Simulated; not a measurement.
# CuMo: one candidate structure, part 3 of 3

Where does CuMo go from the start given, NaTl (B32) type (Fd-3m, No. 227)?

DFT r2SCAN, scalar-relativistic, plane waves, PAW. Earlier steps stand in the parts before.

### 4 The relaxation

Input file input.yaml:

```yaml
crystal:
  lattice:
    - [0.0, 3.0395520072, 3.0395520072]
    - [3.0395520072, 0.0, 3.0395520072]
    - [3.0395520072, 3.0395520072, 0.0]
  atoms:
    - { symbol: Cu, position: [0.0, 0.0, 0.0] }
    - { symbol: Cu, position: [0.25, 0.25, 0.25] }
    - { symbol: Mo, position: [0.5, 0.5, 0.5] }
    - { symbol: Mo, position: [0.75, 0.75, 0.75] }
basis:
  ecutwfc: 500
kpoints:
  mp_grid: { grid: [14, 14, 14] }
hamiltonian:
  xc: r2scan
scf:
  occupations: { method: gaussian, width: 0.1 }
output:
  forces: true
  stress: true
  eigenvalues: true
relax:
  adjacent_minimum: "off"
  f_tol: 0.01
  max_steps: 80
  cell: { stress_tol: 0.05 }
```

Run with:

```sh
dft run input.yaml --threads 1 --pin off --max-ram 2560MiB --backend cpu --events-out ev --progress --plain --runs-dir out
```

What it wrote:

```text
Warning: RAYON_NUM_THREADS=1 ignored (pool sized by the plan → 1); use --threads N
Engine: dft, x86_64-unknown-linux-gnu
Pseudopotentials: kind: paw
Pseudopotential: Cu, paw, valence charge 19, recommended cutoff 500 eV (meta_gga), Cu.paw
Pseudopotential: Mo, paw, valence charge 14, recommended cutoff 500 eV (meta_gga), Mo.paw
Functional definition: r2SCAN
  parameter k0 = 0.174
  parameter k1 = 0.065
  parameter a1 = 4.9479
  exchange = r2scan_x(k0 = k0, k1 = k1, a1 = a1)
  correlation = r2scan_c
Crystal: 4 atoms, lattice volume = 56.164 Å³
Basis set: ecut = 500 eV, 1411 PW (Γ), exchange–correlation on 128×128×128 points (64 copies of the dense FFT grid, shifted against one another)
Bands: 40, of which v1, the nominal top of the filled ones, is band 33 counted from 1 (32 counted from 0)
Symmetry: 48 space group operations
Space group: Fd-3m (ITA 227), of the structure as read, at distance tolerance 3.8e-5 Å
k-points: 104 of 2744
Non-local potential: Cu, projectors of the file, l = 0: 3, l = 1: 2, l = 2: 3, l = 3: 1
Non-local potential: Mo, projectors of the file, l = 0: 3, l = 1: 2, l = 2: 2, l = 3: 1
PAW form: soft (Blöchl's): semilocal exchange-correlation on the pseudo side does not see the compensation charge
PAW frozen core: Cu, regenerated for the run's functional (the file was generated under x = pbe(κ = 0.804, μ = 0.2195149727645171), c = pbe(β = 0.06672455060314922))
PAW frozen core: Mo, regenerated for the run's functional (the file was generated under x = pbe(κ = 0.804, μ = 0.2195149727645171), c = pbe(β = 0.06672455060314922))
PAW one-centre angular grid: Cu, 590 points (default); XC on 160 Gauss nodes
PAW one-centre angular grid: Mo, 590 points (default); XC on 160 Gauss nodes
Initial density: superposition of atomic densities (neutral atoms: chi_scale 0, normalization atom), corrected by the library's trained network
Initial wavefunctions: pseudopotential atomic-orbital guess
Functional: x = r2scan, c = r2scan; τ floored in thin density (d = 2e-4 eV/Å³)
SCF iter   1: F=—  HF=-23195.953646 eV  |F-HF|=—  |Δ(HF+E_count)|=         —  Δρ=3.56e-2  dr2=5.35e-1  dr2_τ=5.82e-2  ethr=1.77e-3  ⟨swp⟩=5.2  Hψ=13175  notcnv=0
preconditioner: auto → Kerker (q_TF=auto, 2.803 Å⁻¹)  [metal: Δε(μ)=0.011 eV  Ē_g=6.238 eV  σ=0.100 eV  W_gap=0.06  n_scr=14 (ndim 8)  ℏωp=28.9 eV  f_vac=0.000  D(μ)=2.09/eV (n_scr^D=14)]
SCF iter   2: F=—  HF=-23195.972420 eV  |F-HF|=—  |Δ(HF+E_count)|=   1.88e-2  Δρ=2.83e-2  dr2=2.45e-1  dr2_τ=9.48e-3  ethr=8.11e-4  ⟨swp⟩=2.0  Hψ=7132  notcnv=0  defer=193
SCF iter   3: F=—  HF=-23195.914096 eV  |F-HF|=—  |Δ(HF+E_count)|=   5.83e-2  Δρ=9.18e-3  dr2=3.72e-2  dr2_τ=4.48e-4  ethr=3.71e-4  ⟨swp⟩=2.0  Hψ=6151  notcnv=0  defer=193
SCF iter   4: F=—  HF=-23195.911340 eV  |F-HF|=—  |Δ(HF+E_count)|=   2.76e-3  Δρ=2.56e-3  dr2=1.43e-3  dr2_τ=1.11e-4  ethr=5.63e-5  ⟨swp⟩=1.1  Hψ=5008  notcnv=0  defer=192
SCF iter   5: F=—  HF=-23195.912407 eV  |F-HF|=—  |Δ(HF+E_count)|=   1.07e-3  Δρ=1.06e-3  dr2=2.62e-4  dr2_τ=2.86e-5  ethr=2.17e-6  ⟨swp⟩=2.0  Hψ=5732  notcnv=0  defer=192
SCF iter   6: F=—  HF=-23195.912566 eV  |F-HF|=—  |Δ(HF+E_count)|=   1.59e-4  Δρ=3.47e-4  dr2=5.99e-5  dr2_τ=5.80e-7  ethr=3.97e-7  ⟨swp⟩=2.0  Hψ=5741  notcnv=0  defer=192
SCF iter   7: F=—  HF=-23195.912568 eV  |F-HF|=—  |Δ(HF+E_count)|=   1.94e-6  Δρ=1.64e-4  dr2=1.48e-5  dr2_τ=3.59e-7  ethr=9.07e-8  ⟨swp⟩=1.0  Hψ=3966  notcnv=0  defer=192
SCF iter   8: F=—  HF=-23195.912568 eV  |F-HF|=—  |Δ(HF+E_count)|=   1.85e-7  Δρ=1.47e-5  dr2=1.40e-7  dr2_τ=2.89e-9  ethr=2.24e-8  ⟨swp⟩=2.1  Hψ=4844  notcnv=0  defer=192
SCF iter   9: F=-23195.912568 eV  HF=-23195.912568 eV  |F-HF|=6.69e-9  |Δ(HF+E_count)|=   6.27e-8  Δρ=4.61e-6  dr2=1.17e-8  dr2_τ=7.68e-11  ethr=1.52e-10  ⟨swp⟩=8.3  Hψ=15977  notcnv=0
SCF 1 converged in 9 iterations: F = -23195.912568 eV  dr2 = 1.17e-8
relax step   1: F+E_penalty+E_count = -23195.91256771 eV  Δ(F+E_penalty+E_count) = +0.000e0 eV  max|allowed force component| = 3.469e-17 eV/Å  Δτ_max = 0.0000 Å  P = -0.135 GPa  Ω = 56.164 Å³  (9 SCF iters, dr2 threshold 1.00e-7 eV, accepted)
Crystal: 4 atoms, lattice volume = 56.107 Å³
Initial density: handed on by an earlier stage of this run
Initial wavefunctions: those handed on with the density
iter 1 solved again at ethr=1.12e-7 eV; its pass at ethr=3.10e-3 eV (dr2=7.36e-5 eV) is discarded
SCF iter   1: F=—  HF=-23195.912533 eV  |F-HF|=—  |Δ(HF+E_count)|=         —  Δρ=4.26e-4  dr2=7.02e-5  dr2_τ=6.13e-5  ethr=1.12e-7  ⟨swp⟩=2.2  Hψ=15484  notcnv=0
preconditioner: auto → Kerker (q_TF=auto, 2.803 Å⁻¹)  [metal: Δε(μ)=0.025 eV  Ē_g=6.032 eV  σ=0.100 eV  W_gap=0.14  n_scr=14 (ndim 8)  ℏωp=28.9 eV  f_vac=0.000  D(μ)=2.04/eV (n_scr^D=14)]
SCF iter   2: F=—  HF=-23195.912621 eV  |F-HF|=—  |Δ(HF+E_count)|=   8.87e-5  Δρ=4.13e-4  dr2=5.21e-5  dr2_τ=7.22e-7  ethr=1.06e-7  ⟨swp⟩=2.0  Hψ=7285  notcnv=0
SCF iter   3: F=—  HF=-23195.912609 eV  |F-HF|=—  |Δ(HF+E_count)|=   1.24e-5  Δρ=4.51e-5  dr2=1.13e-6  dr2_τ=7.72e-8  ethr=7.90e-8  ⟨swp⟩=2.0  Hψ=5718  notcnv=0
SCF iter   4: F=—  HF=-23195.912607 eV  |F-HF|=—  |Δ(HF+E_count)|=   1.71e-6  Δρ=1.96e-5  dr2=1.21e-7  dr2_τ=2.47e-8  ethr=1.71e-9  ⟨swp⟩=2.0  Hψ=5927  notcnv=0
SCF iter   5: F=—  HF=-23195.912607 eV  |F-HF|=—  |Δ(HF+E_count)|=   2.01e-7  Δρ=2.71e-5  dr2=1.86e-7  dr2_τ=2.93e-9  ethr=6.93e-11  ⟨swp⟩=4.0  Hψ=13889  notcnv=0
SCF iter   6: F=-23195.912608 eV  HF=-23195.912608 eV  |F-HF|=1.02e-8  |Δ(HF+E_count)|=   4.96e-8  Δρ=1.34e-5  dr2=4.00e-8  dr2_τ=1.28e-9  ethr=6.93e-11  ⟨swp⟩=2.2  Hψ=13907  notcnv=0
SCF 2 converged in 6 iterations: F = -23195.912608 eV  dr2 = 4.00e-8
relax step   2: F+E_penalty+E_count = -23195.91260751 eV  Δ(F+E_penalty+E_count) = -3.979e-5 eV  max|allowed force component| = 2.336e-16 eV/Å  Δτ_max = 0.0000 Å  P = +0.072 GPa  Ω = 56.107 Å³  energy of the carried Pulay correction = +2.849e-5 eV  (6 SCF iters, dr2 threshold 4.57e-8 eV, accepted)
Crystal: 4 atoms, lattice volume = 56.127 Å³
iter 1 solved again at ethr=1.56e-8 eV; its pass at ethr=3.10e-3 eV (dr2=1.03e-5 eV) is discarded
SCF iter   1: F=—  HF=-23195.912593 eV  |F-HF|=—  |Δ(HF+E_count)|=         —  Δρ=1.62e-4  dr2=9.78e-6  dr2_τ=7.33e-6  ethr=1.56e-8  ⟨swp⟩=2.3  Hψ=14596  notcnv=0
preconditioner: auto → Kerker (q_TF=auto, 2.803 Å⁻¹)  [metal: Δε(μ)=0.027 eV  Ē_g=6.032 eV  σ=0.100 eV  W_gap=0.15  n_scr=14 (ndim 8)  ℏωp=28.9 eV  f_vac=0.000  D(μ)=2.03/eV (n_scr^D=14)]
SCF iter   2: F=—  HF=-23195.912604 eV  |F-HF|=—  |Δ(HF+E_count)|=   1.02e-5  Δρ=1.48e-4  dr2=6.87e-6  dr2_τ=1.01e-7  ethr=1.48e-8  ⟨swp⟩=2.0  Hψ=7221  notcnv=0
SCF iter   3: F=—  HF=-23195.912602 eV  |F-HF|=—  |Δ(HF+E_count)|=   1.64e-6  Δρ=1.69e-5  dr2=1.85e-7  dr2_τ=8.47e-9  ethr=1.04e-8  ⟨swp⟩=2.0  Hψ=5739  notcnv=0
SCF iter   4: F=—  HF=-23195.912602 eV  |F-HF|=—  |Δ(HF+E_count)|=   2.06e-8  Δρ=6.62e-6  dr2=2.18e-8  dr2_τ=2.63e-9  ethr=2.80e-10  ⟨swp⟩=2.0  Hψ=5639  notcnv=0
SCF iter   5: F=-23195.912602 eV  HF=-23195.912602 eV  |F-HF|=5.82e-11  |Δ(HF+E_count)|=   1.35e-8  Δρ=7.29e-6  dr2=1.29e-8  dr2_τ=2.24e-10  ethr=1.98e-11  ⟨swp⟩=4.0  Hψ=13395  notcnv=0
SCF 3 converged in 5 iterations: F = -23195.912602 eV  dr2 = 1.29e-8
relax step   3: F+E_penalty+E_count = -23195.91260200 eV  Δ(F+E_penalty+E_count) = +5.508e-6 eV  max|allowed force component| = 2.325e-16 eV/Å  Δτ_max = 0.0000 Å  P = -0.001 GPa  Ω = 56.127 Å³  energy of the carried Pulay correction = +1.856e-5 eV  (5 SCF iters, dr2 threshold 1.31e-8 eV, accepted)
Initial wavefunctions: pseudopotential atomic-orbital guess (no wavefunctions were taken with the density)
iter 1 solved again at ethr=9.52e-8 eV; its pass at ethr=3.10e-3 eV (dr2=6.28e-5 eV) is discarded
SCF iter   1: F=—  HF=-23195.912577 eV  |F-HF|=—  |Δ(HF+E_count)|=         —  Δρ=8.21e-6  dr2=1.61e-8  dr2_τ=3.67e-9  ethr=9.52e-8  ⟨swp⟩=3.0  Hψ=24341  notcnv=0
eigensolver tolerance schedule: the retry pair's looser diagonalisation over-reported the residual by 3895.03 of it (diagonalisation noise at 0.14 of the residual, at the tolerance the schedule requests for it); recorded, not acted on — ethr = c·dr2/N_el stays at c = 1.0e-1
preconditioner: auto → Kerker (q_TF=auto, 2.803 Å⁻¹)  [metal: Δε(μ)=0.026 eV  Ē_g=6.032 eV  σ=0.100 eV  W_gap=0.15  n_scr=14 (ndim 8)  ℏωp=28.9 eV  f_vac=0.000  D(μ)=2.03/eV (n_scr^D=14)]
SCF iter   2: F=—  HF=-23195.912578 eV  |F-HF|=—  |Δ(HF+E_count)|=   1.09e-6  Δρ=2.53e-6  dr2=1.17e-9  dr2_τ=3.10e-10  ethr=2.44e-11  ⟨swp⟩=2.2  Hψ=7628  notcnv=0
SCF iter   3: F=—  HF=-23195.912578 eV  |F-HF|=—  |Δ(HF+E_count)|=   4.42e-9  Δρ=7.69e-6  dr2=2.06e-8  dr2_τ=1.49e-10  ethr=1.77e-12  ⟨swp⟩=2.0  Hψ=7614  notcnv=0
SCF iter   4: F=—  HF=-23195.912578 eV  |F-HF|=—  |Δ(HF+E_count)|=   2.93e-9  Δρ=1.12e-6  dr2=2.87e-10  dr2_τ=5.23e-11  ethr=1.77e-12  ⟨swp⟩=2.0  Hψ=7624  notcnv=0
SCF iter   5: F=-23195.912578 eV  HF=-23195.912578 eV  |F-HF|=2.91e-11  |Δ(HF+E_count)|=  6.33e-10  Δρ=2.96e-7  dr2=2.33e-11  dr2_τ=3.30e-12  ethr=1.00e-12  ⟨swp⟩=3.0  Hψ=17155  notcnv=0
SCF 4 converged in 5 iterations: F = -23195.912578 eV  dr2 = 2.33e-11
relax step   4: F+E_penalty+E_count = -23195.91257772 eV  Δ(F+E_penalty+E_count) = +2.428e-5 eV  max|allowed force component| = 2.220e-16 eV/Å  Δτ_max = 0.0000 Å  P = -0.001 GPa  Ω = 56.127 Å³  stress off target by 8.54e-4 GPa  SCF on the basis re-selected at this cell (its energy is not comparable with the rows above)  (5 SCF iters)
basis re-selected at this cell: Δ(F+E_penalty+E_count) = +2.428e-5 eV, ΔP = -0.000 GPa vs the last step (what re-selecting the basis moved, of the pressure what is left beyond the Pulay correction that the steps carried, after the strain that the cell walked since its last selection, with what the two solves' SCF thresholds leave and, on support functions, any second-order correction that the steps lacked; it is no measure of the basis error at this ecutwfc). This SCF's stress stands 8.54e-4 GPa from its target on what of the cell is left free (relax.cell.stress_tol is 5.00e-2 GPa) and its largest allowed force component is 2.22e-16 eV/Å (relax.f_tol is 1.00e-2 eV/Å): within both
SCF converged after 5 iterations
Free energy (F): -23195.912578 eV
Harris-Foulkes:  -23195.912578 eV  (|F-HF|=2.91e-11)
Internal energy: -23195.902434 eV  (E = F + TS)
E sigma→0 (E₀):  -23195.907506 eV
Entropy (-TS):   -0.010144 eV (-2.536 meV/atom)
Fermi energy:    18.419949 eV
--- Per-component energies (eV) ---
  E_band       = -902.125699
  E_kinetic    = 1479.085602
  E_local      = -10402.881004  (includes V_loc(G=0)·N_el)
  E_nonlocal   = 1071.324022
  E_hartree    = 4460.292199
  E_xc         = -524.439502
  E_vxc        = -761.632559  (∫ρ·V_xc dr)
  E_paw        = -9785.165232  (= ΣΔE_a)
  E_vpaw       = -1260.573193  (= ΣTr[D̂ρ^β])
  E_aug_tail   = 0.000280  (compensation charges beyond the density's cutoff)
  E_vtau       = 51.967335  (kinetic-family band-sum trace: ∫τ·v_τ [+ j·A + Jᵃ·Aᵃ] dr)
  E_ewald      = -9493.074175
  E_core_change = -1.044623  (= ΣΔE_core)
  E_smearing   = -0.010144  (= −TS)
  E_closure    = 0.000000  (closes the sum)
  Σ components = -23195.912578   (vs F -23195.912578, Δ=0.00e0)
--- Forces (eV/Å), atoms counted from 1 ---
  atom   1  Cu     0.00000000     0.00000000     0.00000000
  atom   2  Cu    -0.00000000    -0.00000000    -0.00000000
  atom   3  Mo     0.00000000     0.00000000     0.00000000
  atom   4  Mo    -0.00000000    -0.00000000    -0.00000000
  max |Σ_I F_I| component: 6.01e-17 eV/Å
--- Stress (GPa, compression-positive) ---
       -0.000854       0.000000       0.000000
        0.000000      -0.000854       0.000000
        0.000000       0.000000      -0.000854
  P = ⅓ Tr σ = -0.0009 GPa (-0.009 kbar)
--- Band table (eV; the first three rows and the last of 104) ---
  k-point 0: bands = ["-98.2832", "-98.2773", "-54.1010", "-54.1010", "-54.1010", "-54.0790", "-54.0790", "-54.0790", "-44.1464", "-43.7750", "-17.7078", "-17.7078", "-17.7078", "-17.0084", "-17.0084", "-17.0084", "10.0177", "13.5084", "13.5084", "14.7979", "14.7979", "14.7979", "14.8743", "14.8743", "14.8743", "15.9179", "15.9179", "16.3392", "16.3392", "16.3392", "18.0511", "18.0511", "19.1432", "19.1432", "19.1432", "21.8293", "21.8293", "25.5314", "25.5314", "25.5314"]
  k-point 1: bands = ["-98.2832", "-98.2773", "-54.1010", "-54.1010", "-54.1009", "-54.0791", "-54.0789", "-54.0789", "-44.1430", "-43.7785", "-17.7123", "-17.7123", "-17.7075", "-17.0094", "-17.0038", "-17.0038", "10.0989", "13.5412", "13.5412", "14.6670", "14.7556", "14.7556", "14.9154", "14.9154", "14.9584", "15.9136", "15.9136", "16.3108", "16.3108", "16.3898", "18.0847", "18.0847", "18.9006", "19.1038", "19.1038", "21.8132", "21.8132", "25.1421", "25.6084", "25.6084"]
  k-point 2: bands = ["-98.2830", "-98.2775", "-54.1013", "-54.1013", "-54.1006", "-54.0793", "-54.0786", "-54.0786", "-44.1329", "-43.7888", "-17.7245", "-17.7245", "-17.7068", "-17.0119", "-16.9911", "-16.9911", "10.3372", "13.6378", "13.6378", "14.4954", "14.7019", "14.7019", "14.9667", "14.9667", "15.0166", "15.8820", "15.8820", "16.2542", "16.2542", "16.5082", "18.1373", "18.1373", "18.2880", "19.0355", "19.0355", "21.7628", "21.7628", "24.9046", "25.8263", "25.8263"]
  k-point 103: bands = ["-98.2803", "-98.2803", "-54.1047", "-54.1047", "-54.0900", "-54.0900", "-54.0754", "-54.0754", "-43.9618", "-43.9618", "-17.8733", "-17.8733", "-17.3617", "-17.3617", "-16.8420", "-16.8420", "13.0603", "13.0603", "14.0662", "14.0662", "14.8256", "14.8256", "15.1483", "15.1483", "15.3440", "15.3440", "15.8458", "15.8458", "16.6300", "16.6300", "17.8757", "17.8757", "18.0635", "18.0635", "20.6266", "20.6266", "21.0181", "21.0181", "21.4381", "21.4381"]
--- Relaxed structure (3 steps of the walk, 3 accepted, 1 SCFs on fresh bases) ---
  F+E_penalty+E_count = -23195.91257772 eV   max|allowed force component| = 2.220e-16 eV/Å   (the final SCF, on the basis selected at the relaxed cell)
  cell:  # Å, volume = 56.1271 Å³
    - [-4.1399897767276664e-35, 3.0388841880135544, 3.0388841880135544]
    - [3.0388841880135544, 8.279979553455335e-35, 3.0388841880135544]
    - [3.0388841880135544, 3.0388841880135544, 1.417150346649086e-34]
  atoms:
    - { symbol: Cu, position: [-8.791724848067398e-37, -4.344298055423323e-36, -9.598707216819608e-36] }
    - { symbol: Cu, position: [0.24999999999999997, 0.24999999999999997, 0.24999999999999997] }
    - { symbol: Mo, position: [0.49999999999999994, 0.49999999999999994, 0.49999999999999994] }
    - { symbol: Mo, position: [0.7499999999999998, 0.7499999999999998, 0.7499999999999998] }
```

It took 87 s on 1 thread of Intel Xeon Platinum 8375C at 2.90GHz (Ice Lake), shared host; peak memory 0.71 GiB.

Step by step:

| step | energy from step 1 (eV/cell) | largest force component (eV/Å) | pressure (GPa) | volume (Å³) |
| --- | --- | --- | --- | --- |
| 1 | 0.0000 | 0.0000 | -0.14 | 56.16 |
| 2 | 0.0000 | 0.0000 | 0.07 | 56.11 |
| 3 | 0.0000 | 0.0000 | 0.00 | 56.13 |
| 4 | 0.0000 | 0.0000 | 0.00 | 56.13 |

Step 1 is the start. Step 4 repeats the geometry before it on a plane-wave basis chosen anew for that cell, so its energy need not be comparable with the rows above.

Lengths and angles in the start's conventional setting:

|  | before | after | change |
| --- | --- | --- | --- |
| a (Å) | 6.079 | 6.078 | 0.0 % |
| b (Å) | 6.079 | 6.078 | 0.0 % |
| c (Å) | 6.079 | 6.078 | 0.0 % |
| volume (Å³/atom) | 14.04 | 14.03 | -0.1 % |
| shortest distance (Å) | 2.632 | 2.632 | 0.0 % |
| space group (0.01 Å) | Fd-3m | Fd-3m | same |

The run keeps the 48 symmetry operations of the start, so it could not have lowered the symmetry.

### 5 Variant: same input

Changes to input.yaml since step 4:

```diff
@@ -20,4 +20,4 @@
   forces: true
+  eigenvalues: true
   stress: true
-  eigenvalues: true
 relax:
```

Run with:

```sh
dft run input.yaml --threads 1 --pin off --max-ram 2560MiB --backend cpu --events-out ev --progress --plain --runs-dir out
```

What it wrote, shortened:

```text
Warning: RAYON_NUM_THREADS=1 ignored (pool sized by the plan → 1); use --threads N
[...]
[... 4 set-up lines as earlier in the session ...]
[...]
Crystal: 4 atoms, lattice volume = 56.164 Å³
[...]
    - [3.0388841880135544, 8.279979553455335e-35, 3.0388841880135544]
    - [3.0388841880135544, 3.0388841880135544, 1.417150346649086e-34]
  atoms:
    - { symbol: Cu, position: [-8.791724848067398e-37, -4.344298055423323e-36, -9.598707216819608e-36] }
    - { symbol: Cu, position: [0.24999999999999997, 0.24999999999999997, 0.24999999999999997] }
    - { symbol: Mo, position: [0.49999999999999994, 0.49999999999999994, 0.49999999999999994] }
    - { symbol: Mo, position: [0.7499999999999998, 0.7499999999999998, 0.7499999999999998] }
```

Run time: 93 s. Hardware: 1 thread of Intel Xeon Platinum 8375C at 2.90GHz (Ice Lake), shared host; peak memory 0.7 GiB.

| run | ending | energy change | pressure (GPa) | gap (eV) | force (eV/Å) | cycles | time |
| --- | --- | --- | --- | --- | --- | --- | --- |
| step 4 | converged | 0 | 0.0 | 0.00 | 0.00 | - | 87 s |
| variant | converged | 0.0 meV/atom | 0.0 | 0.00 | 0.00 | - | 93 s |

Energy and cycle count are those of the reference, so the change (incidental keys) left the result and the number of cycles as they were.

### 6 Results

The summary covers parts 1 to 3. Changes of volume or cell count from the first structure of part 1.

Formation energies count from the elements, computed with the same settings in runs not shown here.

| quantity | value |
| --- | --- |
| cell (conventional) | a = 6.078 Å, b = 6.078 Å, c = 6.078 Å, α = 90.00°, β = 90.00°, γ = 90.00° |
| space group | Fd-3m (No. 227) |
| volume | 14.03 Å³/atom |
| gap on the mesh | none (metal) |
| formation energy from the elements | +0.441 eV/atom |

**Reading.** The space group stayed Fd-3m, and from the first guess the volume went from 14.78 to 14.03 Å³/atom. The formation energy of +0.44 eV/atom is positive, so the elements lie lower than this structure; another structure of the compound can lie lower.
